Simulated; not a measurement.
Working through vertical spin-state energies of C2H5BCl2, SMILES CCB(Cl)Cl

Program: an electronic-structure code through its Python package.

Interactive session:
```pycon
>>> import dft as az
>>> geometry_ang = [
...     ("C", (-0.6134, -0.5339, 0.9342)),
...     ("C", (0.5888, 0.0324, 0.2306)),
...     ("B", (0.243, 0.5303, -1.2657)),
...     ("Cl", (-0.2137, -0.6633, -2.5361)),
...     ("Cl", (0.5615, 2.2821, -1.7395)),
...     ("H", (-1.0724, -1.3497, 0.3751)),
...     ("H", (-1.4096, 0.3084, 0.9832)),
...     ("H", (-0.3695, -0.7902, 1.9488)),
...     ("H", (1.3611, -0.7517, 0.2302)),
...     ("H", (1.0072, 0.8842, 0.8421)),
... ]
>>> system = az.Crystal.molecule()
>>> for symbol, xyz in geometry_ang:
...     system = system.atom(symbol, xyz)
...
>>> job = (
...     system.calculation()
...     .basis(gaussian="def2-SVPD")
...     .functional("b3lyp")
... )
>>> found = {}
>>> for unpaired in [0, 2]:
...     r = job.spin("collinear", total=unpaired).run(threads=1, pin="off").report
...     s = unpaired / 2
...     found[unpaired] = r["free_energy_ev"]
...     print(f"2S+1 = {unpaired + 1}: E = {found[unpaired]:.5f} eV, <S^2> = {abs(r['mean_field']['state']['spin_squared']):.3f} (pure state {s * (s + 1):.2f})")
...
2S+1 = 1: E = -27871.06315 eV, <S^2> = 0.000 (pure state 0.00)
2S+1 = 3: E = -27865.96279 eV, <S^2> = 2.005 (pure state 2.00)
>>> lowest = min(found, key=found.get)
>>> for unpaired, e in found.items():
...     print(f"multiplicity {unpaired + 1}: {(e - found[lowest]):.3f} eV above the lowest")
...
multiplicity 1: 0.000 eV above the lowest
multiplicity 3: 5.100 eV above the lowest
```

In order: multiplicity 1 (+0.00 eV) and multiplicity 3 (+5.10 eV), all at the one geometry.

Total energies depend on the basis set; only differences at equal settings carry meaning. The geometry is a force-field or estimated start, not a minimum of this method, and the basis set is short of its limit. All parts are taken at fixed geometry, without zero-point energy. b3lyp holds the VWN-RPA fit, as in Gaussian; the form of ORCA and Turbomole is b3lyp5. Run time: 53 s on 1 thread of Arm Neoverse V2, on a shared host, peak memory 0.61 GiB.
